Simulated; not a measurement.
# NaMgCu3: a trial structure relaxed, part 4 of 4

Aim: relax NaMgCu3 from this start, hexagonal perovskite (2H) type (P6_3/mmc, No. 194), and see where it ends.

DFT PBE, scalar-relativistic, plane waves, PAW.

## (5) The same system, input altered

Input file input.yaml:

```yaml
crystal:
  lattice:
    - [6.2249233183, 0.0, 0.0]
    - [-3.1124616592, 5.3909417303, 0.0]
    - [0.0, 0.0, 5.7158445519]
  atoms:
    - { symbol: Na, position: [0.3333333333, 0.6666666667, 0.75] }
    - { symbol: Na, position: [0.6666666667, 0.3333333333, 0.25] }
    - { symbol: Mg, position: [0.0, 0.0, 0.5] }
    - { symbol: Mg, position: [0.0, 0.0, 0.0] }
    - { symbol: Cu, position: [0.2045097673, 0.4090195345, 0.25] }
    - { symbol: Cu, position: [0.7954902327, 0.2045097673, 0.75] }
    - { symbol: Cu, position: [0.7954902327, 0.5909804655, 0.75] }
    - { symbol: Cu, position: [0.2045097673, 0.7954902327, 0.25] }
    - { symbol: Cu, position: [0.5909804655, 0.7954902327, 0.25] }
    - { symbol: Cu, position: [0.4090195345, 0.2045097673, 0.75] }
basis:
  ecutwfc: 420
kpoints:
  mp_grid: { grid: [1, 1, 1] }
hamiltonian:
  xc: pbe
scf:
  occupations: { method: gaussian, width: 0.1 }
  max_iter: 100
output:
  forces: true
  eigenvalues: true
  stress: true
```

On the command line:

```console
dft run input.yaml --threads 1 --pin off --max-ram 2560MiB --backend cpu --events-out ev --progress --plain --runs-dir out
```

Log (excerpt; [...] marks lines left out):

```text
Warning: RAYON_NUM_THREADS=1 ignored (pool sized by the plan → 1); use --threads N
[...]
Pseudopotentials: kind: paw
Pseudopotential: Na, paw, valence charge 9, recommended cutoff 420 eV (normal), Na.paw
Pseudopotential: Mg, paw, valence charge 10, recommended cutoff 420 eV (normal), Mg.paw
Pseudopotential: Cu, paw, valence charge 19, recommended cutoff 420 eV (normal), Cu.paw
Functional definition: PBE
[...]
Crystal: 10 atoms, lattice volume = 191.813 Å³
[...]
  atom   4  Mg     0.00000000     0.00000000     0.00000000
  atom   5  Cu    -0.00000000     0.16314436     0.00000000
  atom   6  Cu    -0.14128716     0.08157218     0.00000000
  atom   7  Cu     0.00000000    -0.16314436     0.00000000
  atom   8  Cu     0.14128716    -0.08157218     0.00000000
[...]
--- Stress (GPa, compression-positive) ---
        6.730641       0.000000       0.000000
        0.000000       6.730641       0.000000
        0.000000       0.000000       0.011391
  P = ⅓ Tr σ = 4.4909 GPa (44.909 kbar)
--- Band table (eV) ---
[...]
```

Run time: 1.9 s. Hardware: 1 thread of Arm Neoverse V1, shared host; peak memory 0.35 GiB.

## (6) Checking the result

This run ends as converged. That alone doesn't make the input a sound one.

The suspect setting: kpoints.mp_grid.grid is [1, 1, 1]. Band dispersion is ignored when only one k-point is used.

To undo it: set kpoints.mp_grid.grid to [6, 6, 8].

| run | ending | energy change | pressure (GPa) | gap (eV) | force (eV/Å) | cycles | time |
| --- | --- | --- | --- | --- | --- | --- | --- |
| step 4 | converged | 0 | 0.0 | 0.00 | 0.00 | - | 4 min |
| altered | converged | +571.2 meV/atom | 4.5 | 0.36 | 0.16 | 9 | 1.9 s |

Changing the k-point mesh moves the energy by +571.2 meV/atom, and the pressure goes from 0.0 to 4.5 GPa, a gap of 0.36 eV opens on the mesh and the largest force goes from 0.00 to 0.16 eV/Å. Sampling errors of the energy have no fixed sign. A gap read on a mesh depends on which points the mesh holds, and a coarse mesh shifts the density too.

## (7) Results

What follows sums up all 4 parts. Changes of volume or cell count from the first structure of part 1.

Formation energies count from the elements, computed with the same settings in runs not shown here.

```
                          quantity                                                                       value
                              cell  a = 6.225 Å, b = 6.225 Å, c = 5.716 Å, α = 90.00°, β = 90.00°, γ = 120.00°
                       space group                                                          P6_3/mmc (No. 194)
                            volume                                                               19.18 Å³/atom
                   gap on the mesh                                                                none (metal)
formation energy from the elements                                                              +0.329 eV/atom
```

The space group stayed P6_3/mmc, and from the first guess the volume went from 15.79 to 19.18 Å³/atom. The formation energy of +0.33 eV/atom is positive, so the elements lie lower than this structure; another structure of the compound can lie lower.

